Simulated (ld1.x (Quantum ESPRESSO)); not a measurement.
# Pseudopotential generation for francium: PAW, PBE, part 2 of 2

Aim: build the potential from the settings below, then test how well it stands in for the atom: other configurations, scattering, ghost states and the plane-wave cutoff that it needs.

ld1.x (Quantum ESPRESSO) 7.5; PBE, scalar-relativistic. Earlier steps stand in the parts before.

## (3) Transferability test

Input file Fr.test.in:

```
 &input
   title='Fr', zed=87., rel=1, dft='PBE', iswitch=2,
   config='[Rn] 5f-2 6d0 7s0 7p1'
 /
 &test
   file_pseudo='Fr.UPF', nconf=8,
   configts(1)='6s2 6p6 6d0 7s0 7p1',
   configts(2)='6s2 6p6 6d0 7s1 7p0',
   configts(3)='6s2 6p6 6d0 7s0 7p0',
   configts(4)='6s2 6p6 6d0 7s0.5 7p0',
   configts(5)='6s2 6p5 6d0 7s1 7p0',
   configts(6)='6s2 6p6 6d1 7s0 7p0',
   configts(7)='6s2 6p6 6d0.5 7s0.5 7p0',
   configts(8)='6s1 6p6 6d0 7s1 7p0'
 /
```

Launch:

```
$ ld1.x < Fr.test.in > Fr.test.out
```

Fr.test.out, the pseudopotential blocks, each with the warnings that came before it:

```text
     ---------------------- Testing the pseudopotential ----------------------

     Fr
     scalar relativistic calculation

     atomic number is 87.00   valence charge is  9.00
     dft =SLA  PW   PBX  PBC   lsd =0 sic =0 latt =0  beta=0.20 tr2=1.0E-14
     mesh =1287 r(mesh) = 100.39294 xmin = -7.00 dx = 0.01250

     n l     nl             e AE (Ry)        e PS (Ry)    De AE-PS (Ry)
     1 0     6S   1( 2.00)       -2.20047       -2.20047       -0.00000
     2 1     6P   1( 6.00)       -1.00254       -1.00254       -0.00000
     3 2     6D   1( 0.00)       -0.07445       -0.07445       -0.00000
     2 0     7S   1( 0.00)       -0.21564       -0.21564       -0.00000
     3 1     7P   1( 1.00)       -0.09354       -0.09354       -0.00000

     eps = 7.4E-15  iter = 15

     Etot =  -48517.090508 Ry,  -24258.545254 Ha, -660108.644679 eV
     Etotps =  -885.307580 Ry,    -442.653790 Ha,  -12045.223260 eV

     Ekin =      85.440180 Ry,      42.720090 Ha,    1162.472873 eV
     Encl =    -144.671028 Ry,     -72.335514 Ha,   -1968.349609 eV
     Ehrt =      29.597253 Ry,      14.798626 Ha,     402.691139 eV
     Ecxc =    -855.673986 Ry,    -427.836993 Ha,  -11642.037663 eV
     (Ecc =     -15.775184 Ry,      -7.887592 Ha,    -214.632316 eV)

     ---------------------- End of pseudopotential test ----------------------

     Warning: n=2, l=1 expected 0 nodes, found 1
     ---------------------- Testing the pseudopotential ----------------------

     Fr
     [...]
     n l     nl             e AE (Ry)        e PS (Ry)    De AE-PS (Ry)
     1 0     6S   1( 2.00)       -2.09143       -2.09223        0.00080
     2 1     6P   1( 6.00)       -0.89723       -0.91235        0.01512  !
     3 2     6D   1( 0.00)       -0.01618       -0.01795        0.00177
     2 0     7S   1( 1.00)       -0.15944       -0.16056        0.00112
     3 1     7P   1( 0.00)       -0.04450       -0.03991       -0.00459

     eps = 8.1E-15  iter = 47

     Etot =  -48517.208602 Ry,  -24258.604301 Ha, -660110.251427 eV
     Etotps =  -885.429372 Ry,    -442.714686 Ha,  -12046.880316 eV
     dEtot_ae =      -0.118094 Ry
     dEtot_ps =      -0.121791 Ry,   Delta E=       0.003698 Ry

     [...]
     ---------------------- End of pseudopotential test ----------------------

     ---------------------- Testing the pseudopotential ----------------------

     Fr
     [...]
     n l     nl             e AE (Ry)        e PS (Ry)    De AE-PS (Ry)
     1 0     6S   1( 2.00)       -2.47981       -2.48925        0.00944  !
     2 1     6P   1( 6.00)       -1.27992       -1.29919        0.01927  !
     3 2     6D   1( 0.00)       -0.29858       -0.30359        0.00501  !
     2 0     7S   1( 0.00)       -0.43689       -0.43753        0.00064
     3 1     7P   1( 0.00)       -0.24530       -0.23929       -0.00601  !

     eps = 7.0E-15  iter = 29

     Etot =  -48516.911994 Ry,  -24258.455997 Ha, -660106.215868 eV
     Etotps =  -885.131584 Ry,    -442.565792 Ha,  -12042.828711 eV
     dEtot_ae =       0.178514 Ry
     dEtot_ps =       0.175996 Ry,   Delta E=       0.002518 Ry

     [...]
     ---------------------- End of pseudopotential test ----------------------

     ---------------------- Testing the pseudopotential ----------------------

     Fr
     [...]
     n l     nl             e AE (Ry)        e PS (Ry)    De AE-PS (Ry)
     1 0     6S   1( 2.00)       -2.27376       -2.27765        0.00388
     2 1     6P   1( 6.00)       -1.07753       -1.09340        0.01587  !
     3 2     6D   1( 0.00)       -0.14647       -0.15016        0.00369
     2 0     7S   1( 0.50)       -0.29443       -0.29577        0.00134
     3 1     7P   1( 0.00)       -0.14746       -0.14106       -0.00640  !

     eps = 2.9E-15  iter = 36

     Etot =  -48517.095869 Ry,  -24258.547934 Ha, -660108.717608 eV
     Etotps =  -885.315991 Ry,    -442.657996 Ha,  -12045.337697 eV
     dEtot_ae =      -0.005360 Ry
     dEtot_ps =      -0.008411 Ry,   Delta E=       0.003051 Ry

     [...]
     ---------------------- End of pseudopotential test ----------------------
```

4 tests gave no usable energy difference (6s2 6p5 6d0 7s1 7p0; 6s2 6p6 6d1 7s0 7p0; 6s2 6p6 6d0.5 7s0.5 7p0; 6s1 6p6 6d0 7s1 7p0); the test run stopped with "negative rho".

Energies count from the reference configuration 6s2 6p6 6d0 7s0 7p1; the error is all-electron less pseudo. A star marks tests that logged a warning.

| valence configuration | charge | ΔE all-electron (eV) | error AE − PS (meV) |
| --- | --- | --- | --- |
| 6s2 6p6 6d0 7s1 7p0 * | 0 | -1.607 | +50 |
| 6s2 6p6 6d0 7s0 7p0 | +1 | 2.429 | +34 |
| 6s2 6p6 6d0 7s0.5 7p0 | +0.5 | -0.073 | +42 |

## (4) Scattering by logarithmic derivatives

Taken from the files of the generation run. The phase is arctan(r·u′/u) with u = r·R, unwrapped, with energies in Ry. A pole is an energy at which the radial function vanishes at the test radius. The pseudo phase is shifted by a multiple of π to meet the all-electron one at the reference energy. Levels narrower than the energy grid can be missing from the poles. Left out: s, p, where the overlap operator is not positive , so their phases aren't trusted. The last column is the largest difference on the grid between −1 and +1 Ry.

| channel | radius (bohr) | reference (Ry) | poles AE | poles PS | window around the reference with phases within 0.05 rad (Ry) | largest difference near zero (rad) |
| --- | --- | --- | --- | --- | --- | --- |
| d | 5.16 | -0.07 | 0.18, 1.91, 4.71 | 0.18, 1.90, 4.35 | below 0.8 | 0.071 |
| f | 5.16 | 0.10 | 0.52, 1.59, 3.69 | 0.52, 1.60, 3.77 | below 0.8 | 0.043 |

Phases (rad) along the scan:

| E (Ry) | d AE | d PS | f AE | f PS |
| --- | --- | --- | --- | --- |
| -4.00 | 1.473 | 1.473 | 1.476 | 1.476 |
| -3.52 | 1.467 | 1.467 | 1.470 | 1.470 |
| -3.04 | 1.459 | 1.459 | 1.463 | 1.463 |
| -2.56 | 1.448 | 1.448 | 1.454 | 1.454 |
| -2.08 | 1.435 | 1.435 | 1.443 | 1.443 |
| -1.60 | 1.414 | 1.414 | 1.427 | 1.427 |
| -1.12 | 1.381 | 1.381 | 1.403 | 1.403 |
| -0.64 | 1.308 | 1.307 | 1.362 | 1.362 |
| -0.16 | 0.691 | 0.690 | 1.260 | 1.260 |
| 0.32 | -1.687 | -1.691 | -0.427 | -0.423 |
| 0.80 | -2.380 | -2.450 | -2.219 | -2.175 |
| 1.28 | -4.493 | -4.504 | -4.581 | -4.572 |
| 1.76 | -4.683 | -4.685 | -4.763 | -4.760 |
| 2.24 | -4.772 | -4.772 | -4.990 | -4.987 |
| 2.72 | -4.902 | -4.904 | -7.461 | -7.459 |
| 3.20 | -6.340 | -6.726 | -7.774 | -7.770 |
| 3.68 | -7.684 | -7.727 | -7.852 | -7.844 |
| 4.16 | -7.797 | -7.829 | -7.913 | -7.895 |
| 4.64 | -7.848 | -7.892 | -8.025 | -7.955 |

## (5) Cutoff and ghost test in a Bessel basis

A separate test, outside the generator: the pseudo-atom's Hamiltonian at the reference potential is diagonalised in spherical Bessel functions j_l(qr) that vanish at 20 bohr, with q² up to the cutoff.

No cutoffs are read. The overlap operator is not positive in s, p (lowest eigenvalue -0.764), so the test is not defined there. The ghost test is not conclusive.

## (6) What came out

This closing draws on all 2 parts.

```
                                                quantity                                                                             value
                                                 cutoffs                                                                    not determined
                                            bound ghosts                                                                    not determined
                            largest test error (AE − PS)  +50 meV, for 6s2 6p6 6d0 7s1 7p0 (this test logged a warning) (4 tests unsolved)
largest phase difference near zero energy, channels read                                                                         0.071 rad
         lowest eigenvalue of the overlap (Bessel basis)                                                                        -0.764 (p)
```

In words: The overlap operator is not positive definite in s, p, so a plane-wave run would break down once the basis is large enough. The worst unpolarised test, 6s2 6p6 6d0 7s1 7p0, is off by 50 meV on 1.6 eV; by total energies transferability rates as fair where solved. The test run broke off, so later configurations gave nothing; the verdict rests on few tests. No cutoffs are read. Ghosts could not be judged. Of the channels read, d scatters worst near zero energy, by up to 0.07 rad. These are tests on the free atom; a crystal test is still owed.

Run time: the calculation behind this took 2.8 s (wall time) on one thread of Arm Neoverse V1. The machine was shared with other jobs, which can slow a run.
